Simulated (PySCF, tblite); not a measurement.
# C₅H₂FN: diradical character, part 2 of 4

tblite 0.8.0 and PySCF 2.14.0. Atoms count from 0.

## Step 10: Diradical character: PBE/def2-SVP, geometry of multiplicity 3

What the job is given:

```
{"job": {"kind": "bs", "xc": "PBE", "basis": "def2-SVP", "rks": true, "grid": 1}, "charge": 0, "high_spin_multiplicity": 3}
C     -1.272982    -1.099254     0.000108
N     -0.259440    -1.907327    -0.017381
C      0.934778    -1.403495    -0.027073
C      1.228265    -0.052125    -0.019969
C      0.111702     0.791369    -0.000505
F      0.291168     2.101405     0.008386
C     -1.191169     0.281082     0.009876
H      2.240347     0.354305    -0.028478
H     -2.055546     0.946027     0.024577
```

With the program's defaults for keys left out, this is: PBE/def2-SVP high-spin, broken-symmetry and restricted single points, gas phase.

What it wrote:

```text
high-spin state, multiplicity 3
final grid: 41264 points
cycle   1  E = -345.5005352802  dE = -6.795e-02  |g| = 1.754e-01  |ddm| = 9.828e-01
cycle   2  E = -345.4768835688  dE =  2.365e-02  |g| = 3.310e-01  |ddm| = 5.371e-01
cycle   3  E = -345.5195012369  dE = -4.262e-02  |g| = 4.965e-02  |ddm| = 3.154e-01
cycle   4  E = -345.5204758429  dE = -9.746e-04  |g| = 3.986e-02  |ddm| = 8.673e-02
cycle   5  E = -345.5215025163  dE = -1.027e-03  |g| = 1.940e-02  |ddm| = 6.396e-02
cycle   6  E = -345.5218420394  dE = -3.395e-04  |g| = 7.117e-03  |ddm| = 4.513e-02
cycle   7  E = -345.5218711856  dE = -2.915e-05  |g| = 3.404e-03  |ddm| = 1.364e-02
cycle   8  E = -345.5218771949  dE = -6.009e-06  |g| = 7.465e-04  |ddm| = 3.918e-03
cycle   9  E = -345.5218773645  dE = -1.696e-07  |g| = 5.835e-04  |ddm| = 1.351e-03
cycle  10  E = -345.5218775389  dE = -1.744e-07  |g| = 1.011e-04  |ddm| = 5.815e-04
cycle  11  E = -345.5218775413  dE = -2.441e-09  |g| = 1.031e-04  |ddm| = 2.453e-04
cycle  12  E = -345.5218775454  dE = -4.123e-09  |g| = 2.230e-05  |ddm| = 1.421e-04
converged SCF energy = -345.5218775454

broken-symmetry state, M_S = 0, start: spins of the second site flipped
final grid: 41264 points
cycle   1  E = -345.5175177584  dE = -2.067e-03  |g| = 1.922e-02  |ddm| = 1.335e-01
cycle   2  E = -345.5161049989  dE =  1.413e-03  |g| = 5.721e-02  |ddm| = 8.982e-02
cycle   3  E = -345.5177274158  dE = -1.622e-03  |g| = 4.549e-03  |ddm| = 6.567e-02
cycle   4  E = -345.5177309501  dE = -3.534e-06  |g| = 3.888e-03  |ddm| = 7.791e-03
cycle   5  E = -345.5177391346  dE = -8.185e-06  |g| = 1.368e-03  |ddm| = 5.814e-03
cycle   6  E = -345.5177403304  dE = -1.196e-06  |g| = 1.861e-04  |ddm| = 1.991e-03
cycle   7  E = -345.5177403491  dE = -1.871e-08  |g| = 9.080e-05  |ddm| = 3.542e-04
cycle   8  E = -345.5177403523  dE = -3.182e-09  |g| = 6.547e-05  |ddm| = 1.568e-04
converged SCF energy = -345.5177403523

<S^2> high spin = 2.0112, broken symmetry = 1.0069
E(HS) - E(BS) = -908.01 cm-1
J_noodleman = 908.01 cm-1
J_unprojected = 454.00 cm-1
J_yamaguchi = 904.10 cm-1

restricted closed-shell singlet
final grid: 41264 points
cycle   1  E = -345.2926012597  dE =  1.684e-01  |g| = 8.421e-01  |ddm| = 2.717e+00
cycle   2  E = -343.4051893112  dE =  1.887e+00  |g| = 2.583e+00  |ddm| = 3.625e+00
cycle   3  E = -345.2577010187  dE = -1.853e+00  |g| = 7.444e-01  |ddm| = 2.408e+00
cycle   4  E = -344.9555138755  dE =  3.022e-01  |g| = 1.213e+00  |ddm| = 2.773e+00
cycle   5  E = -345.2857947724  dE = -3.303e-01  |g| = 6.339e-01  |ddm| = 7.682e-01
cycle   6  E = -345.2242788663  dE =  6.152e-02  |g| = 7.690e-01  |ddm| = 2.741e+00
cycle   7  E = -345.2532845841  dE = -2.901e-02  |g| = 7.111e-01  |ddm| = 1.320e-01
cycle   8  E = -345.2607473804  dE = -7.463e-03  |g| = 6.930e-01  |ddm| = 8.565e-02
cycle   9  E = -345.1807943774  dE =  7.995e-02  |g| = 8.470e-01  |ddm| = 2.722e+00
cycle  10  E = -345.2701339622  dE = -8.934e-02  |g| = 7.477e-01  |ddm| = 6.630e-01
cycle  11  E = -345.2776785847  dE = -7.545e-03  |g| = 6.765e-01  |ddm| = 2.521e+00
cycle  12  E = -345.2701869390  dE =  7.492e-03  |g| = 6.860e-01  |ddm| = 1.567e-01
cycle  13  E = -345.2910280667  dE = -2.084e-02  |g| = 6.404e-01  |ddm| = 1.242e-01
cycle  14  E = -345.1075400851  dE =  1.835e-01  |g| = 9.627e-01  |ddm| = 2.723e+00
cycle  15  E = -345.1752067211  dE = -6.767e-02  |g| = 8.820e-01  |ddm| = 4.767e-01
cycle  16  E = -345.1987537415  dE = -2.355e-02  |g| = 8.170e-01  |ddm| = 3.081e-01
cycle  17  E = -345.2707426262  dE = -7.199e-02  |g| = 6.948e-01  |ddm| = 4.722e-01
cycle  18  E = -345.2724463177  dE = -1.704e-03  |g| = 6.814e-01  |ddm| = 2.721e+00
cycle  19  E = -345.4343817647  dE = -1.619e-01  |g| = 3.860e-01  |ddm| = 1.645e+00
cycle  20  E = -345.2812296354  dE =  1.532e-01  |g| = 6.792e-01  |ddm| = 2.255e+00
cycle  21  E = -345.2741830416  dE =  7.047e-03  |g| = 6.693e-01  |ddm| = 4.259e-01
cycle  22  E = -345.2937832502  dE = -1.960e-02  |g| = 6.312e-01  |ddm| = 2.058e-01
cycle  23  E = -345.2872548816  dE =  6.528e-03  |g| = 6.514e-01  |ddm| = 2.627e+00
cycle  24  E = -345.4146966967  dE = -1.274e-01  |g| = 3.931e-01  |ddm| = 2.173e+00
cycle  25  E = -345.3364352806  dE =  7.826e-02  |g| = 5.962e-01  |ddm| = 2.691e+00
cycle  26  E = -345.3279800971  dE =  8.455e-03  |g| = 6.081e-01  |ddm| = 7.425e-02
cycle  27  E = -345.3250198546  dE =  2.960e-03  |g| = 6.077e-01  |ddm| = 8.150e-02
cycle  28  E = -345.3956448087  dE = -7.062e-02  |g| = 5.332e-01  |ddm| = 1.812e+00
cycle  29  E = -345.3199744091  dE =  7.567e-02  |g| = 5.945e-01  |ddm| = 1.986e+00
cycle  30  E = -345.3169601370  dE =  3.014e-03  |g| = 5.961e-01  |ddm| = 2.588e+00
cycle  31  E = -345.3312107519  dE = -1.425e-02  |g| = 5.570e-01  |ddm| = 2.729e+00
cycle  32  E = -345.4556702385  dE = -1.245e-01  |g| = 2.545e-01  |ddm| = 2.318e+00
cycle  33  E = -345.3320942675  dE =  1.236e-01  |g| = 6.621e-01  |ddm| = 2.716e+00
cycle  34  E = -345.3963089154  dE = -6.421e-02  |g| = 4.780e-01  |ddm| = 2.736e-01
cycle  35  E = -345.4421984796  dE = -4.589e-02  |g| = 3.365e-01  |ddm| = 5.416e-01
SCF not converged, last energy = -345.4421984796
restart with level shift 0.3
final grid: 41264 points
cycle   1  E = -345.4562616931  dE =  4.774e-03  |g| = 2.895e-01  |ddm| = 3.926e-01
cycle   2  E = -345.4376180800  dE =  1.864e-02  |g| = 4.164e-01  |ddm| = 4.396e-01
cycle   3  E = -345.4678642884  dE = -3.025e-02  |g| = 1.471e-01  |ddm| = 1.744e-01
cycle   4  E = -345.4724440056  dE = -4.580e-03  |g| = 4.870e-02  |ddm| = 7.417e-02
cycle   5  E = -345.4729911270  dE = -5.471e-04  |g| = 2.221e-02  |ddm| = 3.093e-02
cycle   6  E = -345.4731458295  dE = -1.547e-04  |g| = 8.031e-03  |ddm| = 1.663e-02
cycle   7  E = -345.4731776595  dE = -3.183e-05  |g| = 2.710e-03  |ddm| = 1.071e-02
cycle   8  E = -345.4731835708  dE = -5.911e-06  |g| = 2.043e-03  |ddm| = 6.213e-03
cycle   9  E = -345.4731860627  dE = -2.492e-06  |g| = 1.537e-03  |ddm| = 4.277e-03
cycle  10  E = -345.4731871215  dE = -1.059e-06  |g| = 1.159e-03  |ddm| = 2.842e-03
...
cycle  26  E = -345.4731884188  dE =  1.646e-08  |g| = 3.420e-04  |ddm| = 1.880e-04
cycle  27  E = -345.4731884042  dE =  1.459e-08  |g| = 4.091e-04  |ddm| = 8.784e-05
cycle  28  E = -345.4731883895  dE =  1.465e-08  |g| = 4.620e-04  |ddm| = 6.148e-05
cycle  29  E = -345.4731883966  dE = -7.047e-09  |g| = 4.341e-04  |ddm| = 5.183e-05
cycle  30  E = -345.4731883931  dE =  3.458e-09  |g| = 4.467e-04  |ddm| = 2.998e-05
cycle  31  E = -345.4731884151  dE = -2.198e-08  |g| = 3.629e-04  |ddm| = 1.111e-04
cycle  32  E = -345.4731884322  dE = -1.714e-08  |g| = 2.879e-04  |ddm| = 1.105e-04
cycle  33  E = -345.4731884538  dE = -2.152e-08  |g| = 1.563e-04  |ddm| = 1.802e-04
cycle  34  E = -345.4731884641  dE = -1.039e-08  |g| = 5.401e-05  |ddm| = 1.744e-04
cycle  35  E = -345.4731884668  dE = -2.669e-09  |g| = 3.040e-05  |ddm| = 1.298e-04
level shift removed, Fock matrix diagonalised once more
converged SCF energy = -345.4731884668
```

It took 58 s on 1 thread of Arm Neoverse N1, shared host.

Key values:

| quantity | value |
| --- | --- |
| J (Yamaguchi) | 904 cm⁻¹ |
| low less high spin, projected | 5.2 kcal/mol |
| closed shell less high spin (no spin gap: the broken-symmetry state lies far lower) | 30.6 kcal/mol |

## Step 11: Diradical character: MN15/6-31G, geometry of multiplicity 3

The job, as its differences from that of step 10:

```diff
@@ -1,2 +1,2 @@
-{"job": {"kind": "bs", "xc": "PBE", "basis": "def2-SVP", "rks": true, "grid": 1}, "charge": 0, "high_spin_multiplicity": 3}
+{"job": {"kind": "bs", "xc": "MN15", "basis": "6-31G", "rks": true, "grid": 2, "x2c": false}, "charge": 0, "high_spin_multiplicity": 3}
 C     -1.272982    -1.099254     0.000108
```

Level: MN15/6-31G high-spin, broken-symmetry and restricted single points, gas phase.

What it wrote:

```text
high-spin state, multiplicity 3
coarse grid: 41264 points
cycle   1  E = -345.5903995544  dE =  1.647e+00  |g| = 3.764e-01  |ddm| = 2.545e+00
cycle   2  E = -345.5726354528  dE =  1.776e-02  |g| = 5.037e-01  |ddm| = 8.917e-01
cycle   3  E = -345.6638590448  dE = -9.122e-02  |g| = 4.872e-02  |ddm| = 4.793e-01
cycle   4  E = -345.6649161475  dE = -1.057e-03  |g| = 3.817e-02  |ddm| = 8.758e-02
cycle   5  E = -345.6658936789  dE = -9.775e-04  |g| = 1.228e-02  |ddm| = 5.636e-02
cycle   6  E = -345.6660620092  dE = -1.683e-04  |g| = 7.096e-03  |ddm| = 2.272e-02
cycle   7  E = -345.6661595511  dE = -9.754e-05  |g| = 2.899e-03  |ddm| = 1.769e-02
cycle   8  E = -345.6662047879  dE = -4.524e-05  |g| = 1.191e-03  |ddm| = 1.753e-02
cycle   9  E = -345.6662106040  dE = -5.816e-06  |g| = 5.462e-04  |ddm| = 5.729e-03
final grid: 89384 points
cycle  10  E = -345.6665139898  dE = -9.351e-07  |g| = 4.611e-04  |ddm| = 1.944e-03
cycle  11  E = -345.6665142766  dE = -2.867e-07  |g| = 4.929e-04  |ddm| = 1.226e-03
cycle  12  E = -345.6665144576  dE = -1.810e-07  |g| = 1.881e-04  |ddm| = 6.040e-04
cycle  13  E = -345.6665145949  dE = -1.373e-07  |g| = 1.455e-04  |ddm| = 7.215e-04
cycle  14  E = -345.6665146508  dE = -5.597e-08  |g| = 7.150e-05  |ddm| = 6.116e-04
cycle  15  E = -345.6665146572  dE = -6.402e-09  |g| = 2.118e-05  |ddm| = 1.614e-04
converged SCF energy = -345.6665146572

broken-symmetry state, M_S = 0, start: spins of the second site flipped
final grid: 89384 points
cycle   1  E = -345.6616587287  dE = -1.905e-03  |g| = 1.074e-02  |ddm| = 1.324e-01
cycle   2  E = -345.6619005277  dE = -2.418e-04  |g| = 6.022e-03  |ddm| = 3.265e-02
cycle   3  E = -345.6619364924  dE = -3.596e-05  |g| = 7.277e-03  |ddm| = 1.382e-02
cycle   4  E = -345.6619732935  dE = -3.680e-05  |g| = 7.724e-04  |ddm| = 1.189e-02
cycle   5  E = -345.6619742292  dE = -9.357e-07  |g| = 5.468e-04  |ddm| = 2.363e-03
cycle   6  E = -345.6619744985  dE = -2.692e-07  |g| = 1.954e-04  |ddm| = 1.107e-03
cycle   7  E = -345.6619745409  dE = -4.245e-08  |g| = 5.740e-05  |ddm| = 3.902e-04
cycle   8  E = -345.6619745539  dE = -1.304e-08  |g| = 4.640e-05  |ddm| = 3.354e-04
cycle   9  E = -345.6619745574  dE = -3.467e-09  |g| = 1.632e-05  |ddm| = 1.287e-04
converged SCF energy = -345.6619745574

<S^2> high spin = 2.0253, broken symmetry = 1.0086
E(HS) - E(BS) = -996.44 cm-1
J_noodleman = 996.44 cm-1
J_unprojected = 498.22 cm-1
J_yamaguchi = 980.10 cm-1

restricted closed-shell singlet
final grid: 89384 points
cycle   1  E = -345.5903435827  dE =  1.782e-03  |g| = 2.488e-01  |ddm| = 5.179e-01
cycle   2  E = -345.5357536788  dE =  5.459e-02  |g| = 5.391e-01  |ddm| = 6.161e-01
cycle   3  E = -345.6003847383  dE = -6.463e-02  |g| = 1.266e-01  |ddm| = 5.264e-01
cycle   4  E = -345.6051566785  dE = -4.772e-03  |g| = 1.920e-02  |ddm| = 1.702e-01
cycle   5  E = -345.6052844032  dE = -1.277e-04  |g| = 7.455e-03  |ddm| = 3.291e-02
cycle   6  E = -345.6053028560  dE = -1.845e-05  |g| = 2.248e-03  |ddm| = 1.102e-02
cycle   7  E = -345.6053049890  dE = -2.133e-06  |g| = 8.295e-04  |ddm| = 4.930e-03
cycle   8  E = -345.6053052209  dE = -2.319e-07  |g| = 3.463e-04  |ddm| = 1.434e-03
cycle   9  E = -345.6053052534  dE = -3.251e-08  |g| = 1.479e-04  |ddm| = 3.502e-04
cycle  10  E = -345.6053052592  dE = -5.774e-09  |g| = 3.597e-05  |ddm| = 1.664e-04
converged SCF energy = -345.6053052592
```

Wall time 28 s (1 thread of Arm Neoverse N1, shared host).

Key values:

| quantity | value |
| --- | --- |
| J (Yamaguchi) | 980 cm⁻¹ |
| low less high spin, projected | 5.7 kcal/mol |
| closed shell less high spin (no spin gap: the broken-symmetry state lies far lower) | 38.4 kcal/mol |

## Step 12: Diradical character: CASSCF and SC-NEVPT2/def2-SVP (6,6) in n-hexane, geometry of multiplicity 3

The job, as its differences from that of step 11:

```diff
@@ -1,2 +1,2 @@
-{"job": {"kind": "bs", "xc": "MN15", "basis": "6-31G", "rks": true, "grid": 2, "x2c": false}, "charge": 0, "high_spin_multiplicity": 3}
+{"job": {"kind": "cas", "basis": "def2-SVP", "active": "natural", "max": 6, "thr": 0.02, "solvent": "n-hexane"}, "charge": 0, "high_spin_multiplicity": 3}
 C     -1.272982    -1.099254     0.000108
```

Level: CASSCF and SC-NEVPT2/def2-SVP spin states, IEF-PCM n-hexane.

What it wrote:

```text
start orbitals: natural orbitals of the high-spin HF determinant (converged)
active space: 6 electrons in 6 orbitals, 21 closed; orbitals optimised for multiplicities 3 1
macro   0  E = -344.0206039271  dE =  0.000e+00  |g| = 7.871e-02
macro   1  E = -344.0225411971  dE = -1.937e-03  |g| = 2.565e-02
macro   2  E = -344.0230607817  dE = -5.196e-04  |g| = 1.429e-02
macro   3  E = -344.0237461336  dE = -6.854e-04  |g| = 3.235e-02
macro   4  E = -344.0239073162  dE = -1.612e-04  |g| = 9.503e-02
macro   5  E = -344.0251898893  dE = -1.283e-03  |g| = 4.407e-02
macro   6  E = -344.0259202947  dE = -7.304e-04  |g| = 3.758e-02
macro   7  E = -344.0263346441  dE = -4.143e-04  |g| = 1.642e-02
macro   8  E = -344.0268262626  dE = -4.916e-04  |g| = 5.619e-03
macro   9  E = -344.0268492067  dE = -2.294e-05  |g| = 2.779e-03
macro  10  E = -344.0268527677  dE = -3.561e-06  |g| = 1.103e-03
macro  11  E = -344.0268532489  dE = -4.811e-07  |g| = 5.030e-04
macro  12  E = -344.0268533264  dE = -7.758e-08  |g| = 2.104e-04
CASSCF converged, mean energy = -344.0268533264
2S+1 = 3  root 0  E(CAS) = -344.02892276  E(NEVPT2) = -344.90831569  occupations 1.935 1.924 1.000 1.000 0.075 0.066
2S+1 = 3  root 1  E(CAS) = -343.85408247  E(NEVPT2) = -344.76529950  occupations 1.818 1.729 1.118 1.098 0.144 0.092
2S+1 = 1  root 0  E(CAS) = -344.02478389  E(NEVPT2) = -344.90402813  occupations 1.934 1.931 1.137 0.863 0.069 0.066
2S+1 = 1  root 1  E(CAS) = -343.85125302  E(NEVPT2) = -344.75765631  occupations 1.749 1.650 1.190 1.149 0.160 0.103
2S+1 = 1  root 2  E(CAS) = -343.84482140  E(NEVPT2) = -344.74934694  occupations 1.636 1.498 1.319 1.250 0.183 0.114
D(spin-spin) = -0.1552 cm-1, E/D = 0.017
D(spin-orbit) = 0.0006 cm-1, D(total) = -0.1554 cm-1, E/D = 0.015
```

It took 10 s on 1 thread of Arm Neoverse N1, shared host.

The solvent's field is frozen at that of the high-spin determinant; only differences between these total energies have meaning.

Key values:

| quantity | value |
| --- | --- |
| J (CASSCF) | 454 cm⁻¹ |
| J (NEVPT2) | 470 cm⁻¹ |
| low less high spin (NEVPT2) | 2.7 kcal/mol |
| diradical index y0 | 0.86 |
| zero-field D | -0.155 cm⁻¹ |

## Step 13: Diradical character: M06-3X/def2-SVP, geometry of multiplicity 3

The job, as its differences from that of step 12:

```diff
@@ -1,2 +1,2 @@
-{"job": {"kind": "cas", "basis": "def2-SVP", "active": "natural", "max": 6, "thr": 0.02, "solvent": "n-hexane"}, "charge": 0, "high_spin_multiplicity": 3}
+{"job": {"kind": "bs", "xc": "M06-3X", "basis": "def2-SVP", "rks": true, "grid": 1}, "charge": 0, "high_spin_multiplicity": 3}
 C     -1.272982    -1.099254     0.000108
```

Method: M06-3X/def2-SVP high-spin, broken-symmetry and restricted single points, gas phase.

What it wrote:

```text
KeyError: "LibXCFunctional: name '3X' not found."
```

It took 0.1 s on 1 thread of Arm Neoverse N1, shared host.

Diagnosis: No functional is called M06-3X: the name is misspelt. The remedy is to type the name correctly.

## Step 14: Diradical character: CASSCF and SC-NEVPT2/def2-SVP (2,2), geometry of multiplicity 1

What the job is given:

```
{"job": {"kind": "cas", "basis": "def2-SVP", "active": "magnetic"}, "charge": 0, "high_spin_multiplicity": 3}
C     -1.259109    -1.095747    -0.002534
N     -0.263460    -1.939496    -0.020934
C      0.922627    -1.394261    -0.028927
C      1.224037    -0.046227    -0.019533
C      0.113260     0.802736     0.001039
F      0.290352     2.112762     0.012683
C     -1.184634     0.283120     0.009693
H      2.240014     0.350362    -0.027073
H     -2.055964     0.938739     0.025128
```

With the program's defaults for keys left out, this is: CASSCF and SC-NEVPT2/def2-SVP spin states, gas phase.

What it wrote:

```text
start orbitals: natural orbitals of the high-spin HF determinant (converged)
active space: 2 electrons in 2 orbitals, 23 closed; orbitals optimised for multiplicities 3 1
macro   0  E = -343.9764380765  dE =  0.000e+00  |g| = 1.224e-01
macro   1  E = -343.9790373587  dE = -2.599e-03  |g| = 4.826e-02
macro   2  E = -343.9795750835  dE = -5.377e-04  |g| = 1.984e-02
macro   3  E = -343.9796528604  dE = -7.778e-05  |g| = 1.045e-02
macro   4  E = -343.9796748455  dE = -2.199e-05  |g| = 3.208e-03
macro   5  E = -343.9796763076  dE = -1.462e-06  |g| = 1.358e-03
macro   6  E = -343.9796765753  dE = -2.677e-07  |g| = 4.370e-04
macro   7  E = -343.9796766180  dE = -4.274e-08  |g| = 1.978e-04
CASSCF converged, mean energy = -343.9796766180
2S+1 = 3  root 0  E(CAS) = -343.98089410  E(NEVPT2) = -344.90343925  occupations 1.000 1.000
2S+1 = 1  root 0  E(CAS) = -343.97845914  E(NEVPT2) = -344.90177815  occupations 1.165 0.835
2S+1 = 1  root 1  E(CAS) = -343.58449879  E(NEVPT2) = -344.94798056  occupations 1.039 0.961
2S+1 = 1  root 2  E(CAS) = -343.57656662  E(NEVPT2) = -344.92463833  occupations 1.169 0.831
D(spin-spin) = -0.1573 cm-1, E/D = 0.137
D(spin-orbit) = -0.0258 cm-1, D(total) = -0.1444 cm-1, E/D = 0.060
```

Wall time 7.6 s (1 thread of Arm Neoverse N1, shared host).


## Step 15: Diradical character: CASSCF and SC-NEVPT2/def2-SVP (8,8), geometry of multiplicity 1

The job, as its differences from that of step 14:

```diff
@@ -1,2 +1,2 @@
-{"job": {"kind": "cas", "basis": "def2-SVP", "active": "magnetic"}, "charge": 0, "high_spin_multiplicity": 3}
+{"job": {"kind": "cas", "basis": "def2-SVP", "active": "natural", "max": 8}, "charge": 0, "high_spin_multiplicity": 3}
 C     -1.259109    -1.095747    -0.002534
```

Method: CASSCF and SC-NEVPT2/def2-SVP spin states, gas phase.

What it wrote:

```text
start orbitals: natural orbitals of the high-spin HF determinant (converged)
active space: 8 electrons in 8 orbitals, 20 closed; orbitals optimised for multiplicities 3 1
macro   0  E = -344.0553968351  dE =  0.000e+00  |g| = 7.889e-02
macro   1  E = -344.0578568003  dE = -2.460e-03  |g| = 2.917e-02
macro   2  E = -344.0582097862  dE = -3.530e-04  |g| = 7.280e-03
macro   3  E = -344.0582235290  dE = -1.374e-05  |g| = 2.902e-03
macro   4  E = -344.0582269354  dE = -3.406e-06  |g| = 1.135e-03
macro   5  E = -344.0582271811  dE = -2.457e-07  |g| = 6.394e-04
macro   6  E = -344.0582272271  dE = -4.597e-08  |g| = 1.927e-04
CASSCF converged, mean energy = -344.0582272271
2S+1 = 3  root 0  E(CAS) = -344.05902593  E(NEVPT2) = -344.90628017  occupations 1.958 1.903 1.888 1.000 1.000 0.112 0.100 0.040
2S+1 = 3  root 1  E(CAS) = -343.89736473  occupations 1.914 1.833 1.768 1.090 1.082 0.144 0.119 0.051
2S+1 = 1  root 0  E(CAS) = -344.05742852  E(NEVPT2) = -344.90507140  occupations 1.958 1.903 1.898 1.218 0.782 0.102 0.100 0.040
2S+1 = 1  root 1  E(CAS) = -343.89475920  occupations 1.914 1.774 1.704 1.143 1.118 0.160 0.135 0.053
2S+1 = 1  root 2  E(CAS) = -343.88128696  occupations 1.923 1.591 1.447 1.340 1.270 0.216 0.156 0.057
D(spin-spin) = -0.1589 cm-1, E/D = 0.067
D(spin-orbit) = 0.0041 cm-1, D(total) = -0.1608 cm-1, E/D = 0.053
```

Run time: 8.3 s. Hardware: 1 thread of Arm Neoverse N1, shared host.

In short:

| quantity | value |
| --- | --- |
| J (CASSCF) | 175 cm⁻¹ |
| J (NEVPT2) | 133 cm⁻¹ |
| low less high spin (NEVPT2) | 0.8 kcal/mol |
| diradical index y0 | 0.78 |
| zero-field D | -0.161 cm⁻¹ |

## Step 16: Diradical character: CASSCF and SC-NEVPT2/def2-SVP (6,6), geometry of multiplicity 1

The job, as its differences from that of step 15:

```diff
@@ -1,2 +1,2 @@
-{"job": {"kind": "cas", "basis": "def2-SVP", "active": "natural", "max": 8}, "charge": 0, "high_spin_multiplicity": 3}
+{"job": {"kind": "cas", "basis": "def2-SVP", "active": "natural", "max": 6, "thr": 0.006, "orbitals": "average"}, "charge": 0, "high_spin_multiplicity": 3}
 C     -1.259109    -1.095747    -0.002534
```

Level: CASSCF and SC-NEVPT2/def2-SVP spin states, gas phase.

What it wrote:

```text
start orbitals: natural orbitals of the high-spin HF determinant (converged)
active space: 6 electrons in 6 orbitals, 21 closed; orbitals optimised for multiplicities 3 1
macro   0  E = -344.0196147626  dE =  0.000e+00  |g| = 8.081e-02
macro   1  E = -344.0217112480  dE = -2.096e-03  |g| = 2.636e-02
macro   2  E = -344.0224466763  dE = -7.354e-04  |g| = 1.774e-02
macro   3  E = -344.0235117156  dE = -1.065e-03  |g| = 4.449e-02
macro   4  E = -344.0226866402  step rejected
macro   5  E = -344.0242022895  dE = -6.906e-04  |g| = 5.833e-02
macro   6  E = -344.0249228144  dE = -7.205e-04  |g| = 5.762e-02
macro   7  E = -344.0257722260  dE = -8.494e-04  |g| = 2.853e-02
macro   8  E = -344.0260454528  dE = -2.732e-04  |g| = 7.208e-03
macro   9  E = -344.0260609628  dE = -1.551e-05  |g| = 3.367e-03
macro  10  E = -344.0260651334  dE = -4.171e-06  |g| = 1.107e-03
macro  11  E = -344.0260653739  dE = -2.405e-07  |g| = 4.638e-04
macro  12  E = -344.0260654182  dE = -4.426e-08  |g| = 1.806e-04
CASSCF converged, mean energy = -344.0260654182
2S+1 = 3  root 0  E(CAS) = -344.02673848  E(NEVPT2) = -344.90631174  occupations 1.933 1.924 1.000 1.000 0.075 0.068
2S+1 = 3  root 1  E(CAS) = -343.85379964  E(NEVPT2) = -344.76578585  occupations 1.828 1.744 1.108 1.085 0.139 0.095
2S+1 = 1  root 0  E(CAS) = -344.02539235  E(NEVPT2) = -344.90461991  occupations 1.932 1.932 1.218 0.782 0.070 0.066
2S+1 = 1  root 1  E(CAS) = -343.85070438  E(NEVPT2) = -344.75808219  occupations 1.764 1.667 1.176 1.130 0.156 0.107
2S+1 = 1  root 2  E(CAS) = -343.83963202  E(NEVPT2) = -344.74325948  occupations 1.593 1.410 1.385 1.278 0.206 0.128
D(spin-spin) = -0.1595 cm-1, E/D = 0.027
D(spin-orbit) = 0.0039 cm-1, D(total) = -0.1613 cm-1, E/D = 0.014
```

Wall time 6.2 s (1 thread of Arm Neoverse N1, shared host).

Key values:

| quantity | value |
| --- | --- |
| J (CASSCF) | 148 cm⁻¹ |
| J (NEVPT2) | 186 cm⁻¹ |
| low less high spin (NEVPT2) | 1.1 kcal/mol |
| diradical index y0 | 0.78 |
| zero-field D | -0.161 cm⁻¹ |

(Part 2 of 4 ends here.)
